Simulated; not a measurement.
# K started in the widest void in diamond Si, 65 atoms, charge +1, part 2 of 4

unnamed code, PAW.

**3. Single point with HSE06**

File in.yaml:

```yaml
crystal:
  lattice:
    - [10.865579, 0.000000, 0.000000]
    - [0.000000, 10.865579, 0.000000]
    - [0.000000, 0.000000, 10.865579]
  atoms:
    - { symbol: Si, position: [0.999796, 0.999582, 0.999664] }
    - { symbol: Si, position: [0.997922, 0.997786, 0.498769] }
    - { symbol: Si, position: [0.997922, 0.498738, 0.997690] }
    - { symbol: Si, position: [0.997658, 0.501003, 0.501024] }
    - { symbol: Si, position: [0.498936, 0.997792, 0.997770] }
    - { symbol: Si, position: [0.501172, 0.997584, 0.501010] }
    - { symbol: Si, position: [0.501165, 0.501004, 0.997505] }
    - { symbol: Si, position: [0.512473, 0.512338, 0.512282] }
    - { symbol: Si, position: [0.124810, 0.124577, 0.124566] }
    - { symbol: Si, position: [0.117035, 0.116860, 0.633142] }
    - { symbol: Si, position: [0.116946, 0.633154, 0.116787] }
    - { symbol: Si, position: [0.125399, 0.624761, 0.624746] }
    - { symbol: Si, position: [0.633419, 0.116787, 0.116828] }
    - { symbol: Si, position: [0.624961, 0.125289, 0.624746] }
    - { symbol: Si, position: [0.624899, 0.624753, 0.125235] }
    - { symbol: Si, position: [0.634069, 0.633926, 0.633992] }
    - { symbol: Si, position: [0.248239, 0.247975, 0.997279] }
    - { symbol: Si, position: [0.238837, 0.238544, 0.511218] }
    - { symbol: Si, position: [0.250791, 0.751814, 0.997783] }
    - { symbol: Si, position: [0.248710, 0.752475, 0.501218] }
    - { symbol: Si, position: [0.752123, 0.250487, 0.997756] }
    - { symbol: Si, position: [0.752663, 0.248498, 0.501133] }
    - { symbol: Si, position: [0.749708, 0.749499, 0.000145] }
    - { symbol: Si, position: [0.752362, 0.752056, 0.499248] }
    - { symbol: Si, position: [0.374588, 0.374524, 0.116013] }
    - { symbol: Si, position: [0.375464, 0.375338, 0.633916] }
    - { symbol: Si, position: [0.375152, 0.874987, 0.124146] }
    - { symbol: Si, position: [0.375246, 0.875193, 0.625860] }
    - { symbol: Si, position: [0.875108, 0.375047, 0.124127] }
    - { symbol: Si, position: [0.875203, 0.375155, 0.625875] }
    - { symbol: Si, position: [0.875002, 0.874908, 0.124615] }
    - { symbol: Si, position: [0.875352, 0.875204, 0.625791] }
    - { symbol: Si, position: [0.248143, 0.997298, 0.248060] }
    - { symbol: Si, position: [0.250673, 0.997783, 0.751930] }
    - { symbol: Si, position: [0.238611, 0.511241, 0.238559] }
    - { symbol: Si, position: [0.248613, 0.501208, 0.752493] }
    - { symbol: Si, position: [0.752007, 0.997754, 0.250646] }
    - { symbol: Si, position: [0.749670, 0.000139, 0.749557] }
    - { symbol: Si, position: [0.752647, 0.501208, 0.248466] }
    - { symbol: Si, position: [0.752246, 0.499150, 0.752181] }
    - { symbol: Si, position: [0.374724, 0.116090, 0.374378] }
    - { symbol: Si, position: [0.375242, 0.124165, 0.874877] }
    - { symbol: Si, position: [0.375464, 0.633942, 0.375234] }
    - { symbol: Si, position: [0.375350, 0.625870, 0.875020] }
    - { symbol: Si, position: [0.875153, 0.124163, 0.374971] }
    - { symbol: Si, position: [0.875154, 0.124546, 0.874844] }
    - { symbol: Si, position: [0.875307, 0.625874, 0.375074] }
    - { symbol: Si, position: [0.875332, 0.625751, 0.875139] }
    - { symbol: Si, position: [0.997477, 0.248022, 0.247936] }
    - { symbol: Si, position: [0.997930, 0.250579, 0.751783] }
    - { symbol: Si, position: [0.997953, 0.751896, 0.250523] }
    - { symbol: Si, position: [0.000324, 0.749543, 0.749539] }
    - { symbol: Si, position: [0.511464, 0.238555, 0.238426] }
    - { symbol: Si, position: [0.501411, 0.248542, 0.752441] }
    - { symbol: Si, position: [0.501409, 0.752560, 0.248486] }
    - { symbol: Si, position: [0.499335, 0.752243, 0.752105] }
    - { symbol: Si, position: [0.116132, 0.374421, 0.374517] }
    - { symbol: Si, position: [0.124327, 0.374931, 0.874922] }
    - { symbol: Si, position: [0.124299, 0.874906, 0.375043] }
    - { symbol: Si, position: [0.124771, 0.874859, 0.874959] }
    - { symbol: Si, position: [0.634057, 0.375291, 0.375252] }
    - { symbol: Si, position: [0.626060, 0.375078, 0.875188] }
    - { symbol: Si, position: [0.626063, 0.875064, 0.375232] }
    - { symbol: Si, position: [0.625913, 0.875158, 0.875230] }
    - { symbol: K, position: [0.375322, 0.375070, 0.374944] }
  symmetry: { detect: false }
kpoints:
  mp_grid: { grid: [1, 1, 1], shift: [0.25, 0.25, 0.25] }
hamiltonian:
  xc: hse06
total_charge: 1
scf:
  occupations: { method: fermi_dirac, width: 0.01 }
output:
  forces: true
  eigenvalues: true
  populations: true
  charged_corrections: { epsilon: 11.7 }
  eigenstates: { kpoints: [[0.25, 0.25, 0.25]], e_range: [-6.0, 6.0], localisation: true }
```

On the command line:

```bash
$ dft run in.yaml --threads 4 --pin off --max-ram 38950MiB --runs-dir r --events-out ev --progress --plain --backend cuda --devices 0, --max-vram 37GiB
```

The log of the run:

```text
Pseudopotentials: kind: paw
Functional definition: HSE06
  parameter a = 0.25
  parameter omega = 0.11/bohr
  exchange = pbe_x - a*pbe_x_sr(omega) + a*exact_x_sr(omega)
  correlation = pbe_c
Crystal: 65 atoms, lattice volume = 1282.799 Å³
Basis set: ecut = 420 eV, 25173 PW (Γ), exchange–correlation on 150×150×150 points (8 copies of the dense FFT grid, shifted against one another)
Bands: 197, of which v1, the nominal top of the filled ones, is band 132 counted from 1 (131 counted from 0)
Symmetry: 1 space group operations
k-points: 1
Non-local potential: Si, projectors of the file, l = 0: 2, l = 1: 2, l = 2: 2
Non-local potential: K, projectors of the file, l = 0: 3, l = 1: 2, l = 2: 2
PAW form: soft (Blöchl's): semilocal exchange-correlation on the pseudo side does not see the compensation charge
PAW frozen core: Si, regenerated for the run's functional, and the local potential with it (the file was generated under x = pbe(κ = 0.804, μ = 0.2195149727645171), c = pbe(β = 0.06672455060314922))
PAW frozen core: K, regenerated for the run's functional, and the local potential with it (the file was generated under x = pbe(κ = 0.804, μ = 0.2195149727645171), c = pbe(β = 0.06672455060314922))
PAW one-centre angular grid: Si, 110 points (default); XC on 64 Gauss nodes
PAW one-centre angular grid: K, 110 points (default); XC on 64 Gauss nodes
Initial density: superposition of atomic densities (neutral atoms scaled as one to the charged cell's electrons: chi_scale 0, normalization atom), corrected by the library's trained network
Initial wavefunctions: pseudopotential atomic-orbital guess
Functional: x = pbe(κ = 0.804, μ = 0.2195149727645171), c = pbe(β = 0.06672455060314922), warm-up for x = pbe(κ = 0.804, μ = 0.2195149727645171) + 0.25 (exact − pbe) at short range (hse, ω = 0.20786987370883472 Å⁻¹), c = pbe(β = 0.06672455060314922); HSE06 as pw.x's `hse` composes it (authors' and Libxc's form: `xc: wpbeh`)
SCF iter   1: F=—  HF=-42231.549818 eV  |F-HF|=—  |Δ(HF+E_count)|=         —  Δρ=2.94e-3  dr2=2.47e-1  ethr=1.77e-3  ⟨swp⟩=17.0  Hψ=1190  notcnv=0
preconditioner: auto → none  [insulator: Δε(μ)=1.120 eV  Ē_g=8.048 eV  σ=0.010 eV  W_gap=1.00  n_scr=202 (ndim 8)  ℏωp=16.8 eV  f_vac=0.000  D(μ)=0.00/eV (n_scr^D=0)]
SCF iter   2: F=—  HF=-42231.534223 eV  |F-HF|=—  |Δ(HF+E_count)|=   1.56e-2  Δρ=1.53e-3  dr2=8.77e-2  ethr=9.37e-5  ⟨swp⟩=7.0  Hψ=620  notcnv=0
SCF iter   3: F=—  HF=-42231.521569 eV  |F-HF|=—  |Δ(HF+E_count)|=   1.27e-2  Δρ=8.51e-4  dr2=1.04e-2  ethr=3.32e-5  ⟨swp⟩=6.0  Hψ=537  notcnv=0
SCF iter   4: F=—  HF=-42231.521623 eV  |F-HF|=—  |Δ(HF+E_count)|=   5.49e-5  Δρ=2.51e-4  dr2=1.46e-3  ethr=3.94e-6  ⟨swp⟩=5.0  Hψ=473  notcnv=0
iter 5 solved again at ethr=1.34e-8 eV; its pass at ethr=5.54e-7 eV (dr2=3.53e-5 eV) is discarded
SCF iter   5: F=-42231.521584 eV  HF=-42231.521579 eV  |F-HF|=4.44e-6  |Δ(HF+E_count)|=   4.40e-5  Δρ=4.79e-5  dr2=3.48e-5  ethr=1.34e-8  ⟨swp⟩=5.0  Hψ=859  notcnv=0
SCF 1 stopped early in 5 iterations: F = -42231.521584 eV  dr2 = 3.48e-5
Initial density: handed on by an earlier stage of this run
Initial wavefunctions: those handed on with the density
Functional: x = pbe(κ = 0.804, μ = 0.2195149727645171) + 0.25 (exact − pbe) at short range (hse, ω = 0.20786987370883472 Å⁻¹), c = pbe(β = 0.06672455060314922); HSE06 as pw.x's `hse` composes it (authors' and Libxc's form: `xc: wpbeh`)
Exchange kernel: α = 0.2500, screened, ω = 0.2079 Å⁻¹, Wigner–Seitz truncation, v(0) = 943.1428 eV·Å³, q-mesh 1×1×1, nearest image of the exchange supercell L = 10.87 Å, pair-density grid 48×48×48, without the augmentation charges, whose exchange is taken in its separable form (sized by the pseudopotential files, 75×75×75 at the most)
Frozen-core exchange: fock
SCF iter   1: F=—  HF=-42263.720563 eV  |F-HF|=—  |Δ(HF+E_count)|=         —  Δρ=2.97e-3  dr2=9.10e-2  ethr=1.32e-7  ⟨swp⟩=11.0  Hψ=1342  notcnv=0
preconditioner: auto → none  [insulator: Δε(μ)=1.718 eV  Ē_g=9.303 eV  σ=0.010 eV  W_gap=1.00  n_scr=202 (ndim 8)  ℏωp=16.8 eV  f_vac=0.000  D(μ)=0.00/eV (n_scr^D=0)]
SCF iter   2: F=—  HF=-42263.684988 eV  |F-HF|=—  |Δ(HF+E_count)|=   3.56e-2  Δρ=1.36e-3  dr2=2.62e-2  ethr=1.32e-7  ⟨swp⟩=5.0  Hψ=768  notcnv=0
SCF iter   3: F=—  HF=-42263.781965 eV  |F-HF|=—  |Δ(HF+E_count)|=   9.70e-2  Δρ=5.64e-4  dr2=5.91e-3  ethr=1.32e-7  ⟨swp⟩=6.0  Hψ=881  notcnv=0
SCF iter   4: F=—  HF=-42263.781742 eV  |F-HF|=—  |Δ(HF+E_count)|=   2.23e-4  Δρ=2.34e-4  dr2=7.60e-3  ethr=1.32e-7  ⟨swp⟩=5.0  Hψ=763  notcnv=0
SCF iter   5: F=—  HF=-42263.780442 eV  |F-HF|=—  |Δ(HF+E_count)|=   1.30e-3  Δρ=9.06e-5  dr2=1.32e-3  ethr=1.32e-7  ⟨swp⟩=5.0  Hψ=702  notcnv=0
SCF iter   6: F=—  HF=-42263.780294 eV  |F-HF|=—  |Δ(HF+E_count)|=   1.48e-4  Δρ=4.26e-5  dr2=4.23e-4  ethr=1.32e-7  ⟨swp⟩=4.0  Hψ=378  notcnv=0
SCF iter   7: F=—  HF=-42263.783159 eV  |F-HF|=—  |Δ(HF+E_count)|=   2.87e-3  Δρ=1.11e-4  dr2=1.75e-4  ethr=4.20e-8  ⟨swp⟩=5.0  Hψ=651  notcnv=0
SCF iter   8: F=-42263.783094 eV  HF=-42263.783102 eV  |F-HF|=7.84e-6  |Δ(HF+E_count)|=   5.77e-5  Δρ=2.98e-5  dr2=2.02e-5  ethr=4.20e-8  ⟨swp⟩=3.0  Hψ=332  notcnv=0
SCF 2 stopped early in 8 iterations: F = -42263.783094 eV  dr2 = 2.02e-5
  Residual-converged pass: ⟨swp⟩=4.0  Hψ=589  notcnv=0  max |occ|·‖R‖ = 5.5e-6 eV (tolerance 6.7e-6 eV)  dr2=1.90e-5  dr2_onsite=7.18e-8  max |Δocc| = 0.0e0
hybrid outer 1: dexx = +1.224e-1 eV, tail = 7.59e-5 eV
SCF iter   1: F=—  HF=-42263.781669 eV  |F-HF|=—  |Δ(HF+E_count)|=         —  Δρ=1.66e-5  dr2=8.30e-6  ethr=1.44e-7  ⟨swp⟩=6.0  Hψ=530  notcnv=0
preconditioner: auto → none  [insulator: Δε(μ)=1.756 eV  Ē_g=9.319 eV  σ=0.010 eV  W_gap=1.00  n_scr=202 (ndim 8)  ℏωp=16.8 eV  f_vac=0.000  D(μ)=0.00/eV (n_scr^D=0)]
SCF iter   2: F=—  HF=-42263.781667 eV  |F-HF|=—  |Δ(HF+E_count)|=   1.72e-6  Δρ=3.37e-6  dr2=7.93e-7  ethr=2.69e-9  ⟨swp⟩=3.0  Hψ=386  notcnv=0
SCF iter   3: F=—  HF=-42263.781668 eV  |F-HF|=—  |Δ(HF+E_count)|=   1.27e-6  Δρ=3.46e-6  dr2=1.88e-7  ethr=2.24e-10  ⟨swp⟩=6.0  Hψ=537  notcnv=0
SCF iter   4: F=—  HF=-42263.781668 eV  |F-HF|=—  |Δ(HF+E_count)|=   4.59e-8  Δρ=1.46e-6  dr2=2.33e-8  ethr=6.17e-11  ⟨swp⟩=3.0  Hψ=445  notcnv=0
SCF iter   5: F=-42263.781668 eV  HF=-42263.781668 eV  |F-HF|=2.35e-8  |Δ(HF+E_count)|=   6.64e-8  Δρ=7.54e-7  dr2=2.65e-8  ethr=5.81e-12  ⟨swp⟩=7.0  Hψ=596  notcnv=0
SCF 3 converged in 5 iterations: F = -42263.781668 eV  dr2 = 2.65e-8
  Residual-converged pass: ⟨swp⟩=2.0  Hψ=313  notcnv=0  max |occ|·‖R‖ = 2.2e-6 eV (tolerance 2.5e-6 eV)  dr2=2.65e-8  dr2_onsite=2.49e-10  max |Δocc| = 0.0e0
[... from here the SCF cycle lines were not kept, up to the last twenty ...]
hybrid outer 2: dexx = +1.704e-6 eV, tail = 5.44e-8 eV, Δε = 2.69e-3 eV (about 1.32e-4 eV left of the loop's levels), ΔF = 1.46e-3 eV/Å (tail 4.81e-4)
NSCF: frozen V_eff on 1 k-points
hybrid SCF converged: 2 outer / 13 inner (+5 warm-up), last move |dexx| = 1.70e-6 eV, tail = 5.44e-8 eV
Stability not checked: this state was not tested for a lower state beside it, because the functional holds exact exchange (a hybrid, or Hartree-Fock), whose exchange loop this test does not read (fock_operator; see scf.lower_state_search)
Free energy (F): -42263.781668 eV
Harris-Foulkes:  -42263.781669 eV  (|F-HF|=2.35e-8)
Internal energy: -42263.781668 eV  (E = F + TS)
E sigma→0 (E₀):  -42263.781668 eV
Fermi energy:    6.608431 eV
--- Per-component energies (eV) ---
  E_band       = 19.555566
  E_kinetic    = 2852.342175
  E_local      = -2506.189522  (includes V_loc(G=0)·N_el)
  E_nonlocal   = 1636.512982
  E_hartree    = 807.430216
  E_xc         = -2987.585171
  E_vxc        = -2574.984162  (∫ρ·V_xc dr)
  E_exx        = -381.237435  (= α·E_x^exact, valence–valence)
  E_paw        = -33924.277475  (= ΣΔE_a)
  E_vpaw       = -240.510372  (= ΣTr[D̂ρ^β])
  E_aug_tail   = 0.000383  (compensation charges beyond the density's cutoff)
  E_ewald      = -7756.853247
  E_core_change = -3.924573  (= ΣΔE_core)
  E_smearing   = -0.000000  (= −TS)
  E_closure    = -0.000000  (closes the sum)
  E_deformation_potential = 12.865117  (in the stress; not in F)
  Σ components = -42263.781668   (vs F -42263.781668, Δ=7.28e-12)
--- Forces (eV/Å), atoms counted from 1 ---
  atom   1  Si    -0.00267117    -0.00100179    -0.00451455
  atom   2  Si     0.00644905     0.00245936     0.02786657
  atom   3  Si     0.00507236     0.02748270     0.00550432
  atom   4  Si    -0.00200310    -0.00469076    -0.00694672
  atom   5  Si     0.02748451     0.00332500     0.00423719
  atom   6  Si    -0.00443896    -0.00361749    -0.00653122
  atom   7  Si    -0.00607446    -0.00441481    -0.00180130
  atom   8  Si    -0.05677330    -0.05536958    -0.05482566
  atom   9  Si     0.00040360     0.00438381     0.00535555
  atom  10  Si     0.03326325     0.03126993    -0.03146665
  atom  11  Si     0.03554785    -0.02829250     0.03048957
  atom  12  Si     0.00053920     0.00745772     0.00684534
  atom  13  Si    -0.03154326     0.03189295     0.02953983
  atom  14  Si     0.00691674    -0.00314683     0.00603939
  atom  15  Si     0.00796116     0.00864240     0.00014247
  atom  16  Si    -0.02475038    -0.02497543    -0.02914658
  atom  17  Si     0.00183768     0.00402675    -0.00728077
  atom  18  Si     0.00632431     0.01276725    -0.02557059
  atom  19  Si    -0.02398783    -0.01006316     0.00489031
  atom  20  Si    -0.00223580    -0.00857878    -0.00725040
  atom  21  Si    -0.00937235    -0.02031293     0.00682996
  atom  22  Si    -0.00783567     0.00292556    -0.00311808
  atom  23  Si    -0.00393267    -0.00319719    -0.00189423
  atom  24  Si    -0.00961877    -0.00445673     0.01563891
  atom  25  Si     0.01059858     0.00766443    -0.04230234
  atom  26  Si     0.00870003     0.00982737     0.04724403
  atom  27  Si    -0.00027389     0.00247208     0.00711880
  atom  28  Si     0.00317728     0.00119708     0.00196547
  atom  29  Si     0.00365936    -0.00517472     0.00270476
  atom  30  Si     0.00162058     0.00124890    -0.00202894
  atom  31  Si     0.00453818     0.00213054     0.02210263
  atom  32  Si     0.00243434     0.00254142    -0.02636732
  atom  33  Si     0.00691874    -0.00507606     0.00228674
  atom  34  Si    -0.02027416     0.00689855    -0.01283972
  atom  35  Si     0.01405634    -0.02674048     0.01488193
  atom  36  Si     0.00499870    -0.00696731    -0.00972793
  atom  37  Si    -0.00772225     0.00452060    -0.02310264
  atom  38  Si    -0.00242346    -0.00233019    -0.00329417
  atom  39  Si    -0.00981074    -0.00473302     0.00434564
  atom  40  Si    -0.00812805     0.01933297    -0.00786909
  atom  41  Si     0.00696352    -0.04539801     0.01152470
  atom  42  Si    -0.00328299     0.00431997     0.00581418
  atom  43  Si     0.00852880     0.05193000     0.00926115
  atom  44  Si    -0.00156193     0.00174487     0.00476436
  atom  45  Si     0.00255796     0.00505090    -0.00224773
  atom  46  Si    -0.00032214     0.02259096     0.00387366
  atom  47  Si    -0.00040500    -0.00078819     0.00482390
  atom  48  Si     0.00486654    -0.02488029     0.00375168
  atom  49  Si    -0.00424058     0.00192341     0.00486179
  atom  50  Si     0.00736976    -0.02319870    -0.00759640
  atom  51  Si     0.00403066    -0.01079514    -0.02185524
  atom  52  Si    -0.00228479    -0.00242156    -0.00360110
  atom  53  Si    -0.02774056     0.01471115     0.01340474
  atom  54  Si    -0.00601694     0.00232744    -0.00659824
  atom  55  Si    -0.00874589    -0.01145535     0.00125230
  atom  56  Si     0.01767950    -0.01259070    -0.00894283
  atom  57  Si    -0.02709018     0.01066905     0.00853468
  atom  58  Si     0.00384820     0.00151969     0.00452958
  atom  59  Si     0.00629877     0.00594556    -0.00067878
  atom  60  Si     0.02188740     0.00047694     0.00255614
  atom  61  Si     0.06002846     0.00940524     0.00882686
  atom  62  Si    -0.00011479     0.00093068    -0.00137442
  atom  63  Si     0.00021149     0.00192070     0.00296633
  atom  64  Si    -0.02301470     0.00659476     0.00140785
  atom  65  K      0.00191501     0.01812872     0.02257631
  max |Σ_I F_I| component: 1.40e-5 eV/Å
--- Charged-cell corrections in eV (Makov–Payne, q = +1.000 e, ε = 11.700) ---
  F (periodic)     = -42263.781668  (uncorrected; the corrections below are reported, never added to it)
  E_corr1          = +0.160690  (monopole, q²α_M/2εL)
  F Makov-Payne    = -42263.620979  (F + E_corr1; no measured alignment; for a localised charge, not one spread in a band: unchecked)
--- Band table (eV) ---
  k-point 0: bands = ["-26.7193", "-9.6178", "-9.6168", "-9.6162", "-6.9751", "-6.3916", "-6.3914", "-6.3256", "-5.8296", "-5.8293", "-5.7192", "-5.2734", "-5.2450", "-5.2447", "-5.1080", "-4.8007", "-4.8005", "-4.7683", "-4.6661", "-4.6659", "-4.6381", "-4.5145", "-4.3934", "-4.3930", "-3.9888", "-3.9885", "-3.7728", "-3.5539", "-3.5160", "-3.5158", "-3.4000", "-3.3997", "-3.3764", "-3.1863", "-3.1658", "-3.1654", "-1.6300", "-1.6299", "-1.6261", "-1.6092", "-1.5524", "-1.5523", "-1.4934", "-1.4932", "-1.4791", "-1.3941", "-1.3940", "-1.2860", "-1.2173", "-1.2171", "-1.1782", "-0.4544", "-0.4084", "-0.3962", "-0.3958", "-0.3653", "-0.3109", "-0.3108", "0.6256", "0.6464", "0.6465", "0.9499", "1.0080", "1.0081", "1.6034", "1.6036", "1.6390", "1.6688", "1.6690", "1.7115", "1.7778", "1.7779", "1.8119", "2.3497", "2.3531", "2.3533", "2.4260", "2.4262", "2.4673", "2.4675", "2.4743", "2.5038", "2.5785", "2.5786", "2.6681", "2.8147", "2.8148", "2.8602", "2.9031", "2.9032", "3.0791", "3.1192", "3.1304", "3.1304", "3.1731", "3.1733", "3.2981", "3.5471", "3.5637", "3.5642", "3.6354", "3.6399", "3.6400", "3.6992", "3.6993", "3.7741", "3.9527", "3.9629", "3.9633", "4.0154", "4.0157", "4.0172", "4.0557", "4.0875", "4.0877", "4.3346", "4.3347", "4.3781", "4.4389", "4.6474", "4.6777", "4.6778", "4.7999", "4.8095", "4.8098", "4.8569", "4.8572", "5.1701", "5.1703", "5.2070", "5.7302", "5.7304", "7.4864", "7.4867", "7.5631", "7.9586", "7.9589", "8.0209", "8.3646", "8.5056", "8.5059", "8.5389", "8.5972", "8.5974", "8.7293", "8.8121", "8.8124", "8.8867", "8.9162", "8.9164", "9.0667", "9.0672", "9.1112", "9.1248", "9.1250", "9.1253", "9.1817", "9.2926", "9.4709", "9.4713", "9.5147", "9.5426", "9.5432", "9.6526", "9.6528", "9.6795", "9.6918", "9.7137", "9.7141", "9.8468", "9.8473", "9.9983", "10.2309", "10.2312", "10.3095", "10.3101", "10.3275", "10.3622", "10.3625", "10.3880", "10.4427", "10.4493", "10.4494", "10.5630", "10.5635", "10.5926", "10.6129", "10.6377", "10.6381", "10.7079", "10.7083", "10.8172", "10.9698", "10.9701", "11.0186", "11.0524", "11.0526"]
--- Löwdin populations: 65 sites ---
  site symbol       q [e]
     0     Si      3.9497
     1     Si      3.9478
     2     Si      3.9478
     3     Si      3.9481
     4     Si      3.9478
     5     Si      3.9481
     6     Si      3.9480
     7     Si      3.9900
     8     Si      3.9482
     9     Si      3.9595
    10     Si      3.9596
    11     Si      3.9508
    12     Si      3.9596
    13     Si      3.9508
    14     Si      3.9508
    15     Si      3.9548
    16     Si      3.9480
    17     Si      3.9961
    18     Si      3.9482
    19     Si      3.9476
    20     Si      3.9481
    21     Si      3.9476
    22     Si      3.9484
    23     Si      3.9464
    24     Si      3.9946
    25     Si      4.0028
    26     Si      3.9487
    27     Si      3.9498
    28     Si      3.9487
    29     Si      3.9498
    30     Si      3.9480
    31     Si      3.9468
    32     Si      3.9480
    33     Si      3.9481
    34     Si      3.9959
    35     Si      3.9476
    36     Si      3.9481
    37     Si      3.9484
    38     Si      3.9476
    39     Si      3.9463
    40     Si      3.9946
    41     Si      3.9487
    42     Si      4.0029
    43     Si      3.9498
    44     Si      3.9487
    45     Si      3.9480
    46     Si      3.9498
    47     Si      3.9467
    48     Si      3.9480
    49     Si      3.9481
    50     Si      3.9481
    51     Si      3.9484
    52     Si      3.9957
    53     Si      3.9476
    54     Si      3.9476
    55     Si      3.9463
    56     Si      3.9945
    57     Si      3.9487
    58     Si      3.9487
    59     Si      3.9480
    60     Si      4.0030
    61     Si      3.9498
    62     Si      3.9498
    63     Si      3.9467
    64      K      8.1514
  spilling = 0.009959 (of n_electrons = 264.000000)
```

Run time: 40 s. Hardware: 1 × NVIDIA H100 80GB HBM3 with 4 threads of AMD EPYC 7R13, shared host; peak host memory 2.9 GiB.

At the single k point (¼, ¼, ¼) the filled levels end at 5.730 eV and the empty ones begin at 7.486 eV, a spacing of 1.76 eV.

The states next to the gap (eigenstates.tsv), from the top filled level:

```tsv
level (eV)	spin	filling	atoms sharing it	main element	its share	largest atom
-0.52	both	2.00	55.5	Si	1.00	–
0.00	both	2.00	64.2	Si	0.99	–
0.00	both	2.00	64.2	Si	0.99	–
1.76	both	0.00	62.4	Si	0.99	–
1.76	both	0.00	62.4	Si	0.99	–
1.83	both	0.00	61.9	Si	0.98	–
2.23	both	0.00	62.6	Si	0.98	–
2.23	both	0.00	62.6	Si	0.98	–
```

Forces by HSE06 reach 0.10 eV/Å at most on these atoms (on Si8).

(Continued in part 3 of 4.)
